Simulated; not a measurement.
# Ca3GeN: the cost of one run

Method: reference: DFT r2SCAN, plane waves, PAW, scalar-relativistic, no spin polarisation.

**1. The system as given**

Symmetry: P1, No. 1, triclinic system. Conventional cell: a = 4.727 Å, b = 4.731 Å, c = 4.748 Å, α = 89.94°, β = 89.93°, γ = 89.91°. N (site symmetry 1) is surrounded by 5 Ca at 2.05 to 2.49 Å. Around Ge (site symmetry 1) lie 12 Ca at 3.20 to 3.50 Å. Ca (site symmetry 1) is surrounded by 2 N at 2.28 to 2.49 Å. Around Ca (site symmetry 1) lie 1 N at 2.05 Å. Ca (site symmetry 1) is surrounded by 2 N at 2.29 to 2.49 Å.

Structure file:

```cif
data_structure
_symmetry_space_group_name_H-M 'P 1'
_symmetry_Int_Tables_number 1
_cell_length_a 4.7310
_cell_length_b 4.7273
_cell_length_c 4.7478
_cell_angle_alpha 89.932
_cell_angle_beta 90.065
_cell_angle_gamma 90.094
_cell_volume 106.18
loop_
_atom_site_label
_atom_site_type_symbol
_atom_site_fract_x
_atom_site_fract_y
_atom_site_fract_z
_atom_site_occupancy
N1 N 0.51845 0.45271 0.50304 1
Ge1 Ge 0.96784 0.00583 0.01652 1
Ca1 Ca 0.99653 0.51601 0.51194 1
Ca2 Ca 0.49341 0.02039 0.53534 1
Ca3 Ca 0.50281 0.50881 0.02471 1
```

**2. Baseline**

input.yaml

```yaml
crystal:
  lattice:
    - [4.73096994, -0.0038821, -0.00268569]
    - [-0.0038821, 4.72732891, 0.00281619]
    - [-0.00268569, 0.00281619, 4.74778439]
  atoms:
    - { symbol: "N", position: [0.518446, 0.452707, 0.503045] }
    - { symbol: Ge, position: [0.967843, 0.005835, 0.016518] }
    - { symbol: Ca, position: [0.996528, 0.516006, 0.511944] }
    - { symbol: Ca, position: [0.493414, 0.020388, 0.535338] }
    - { symbol: Ca, position: [0.502811, 0.50881, 0.024712] }
kpoints:
  mp_grid: { grid: [4, 4, 4], shift: [0.5, 0.0, 0.5] }
magnetization:
  spin_polarized: false
scf:
  occupations: { method: fermi_dirac }
hamiltonian:
  pseudopotentials: { kind: paw }
  xc: r2scan
basis:
  ecutwfc: 500
output:
  forces: true
  stress: true
  eigenvalues: true
  write_density: true
  write_potential: true
  elf: true
  volumetric_format: npy
```

Command:

```console
$ dft run input.yaml --threads 1 --pin off --max-ram 2560MiB --backend cpu --events-out ev --progress --plain --runs-dir out
```

What time and memory should one allow on 1 thread of Intel Xeon Platinum 8559C (Emerald Rapids), shared host?

About 17 s, with a peak of 0.6 GiB.
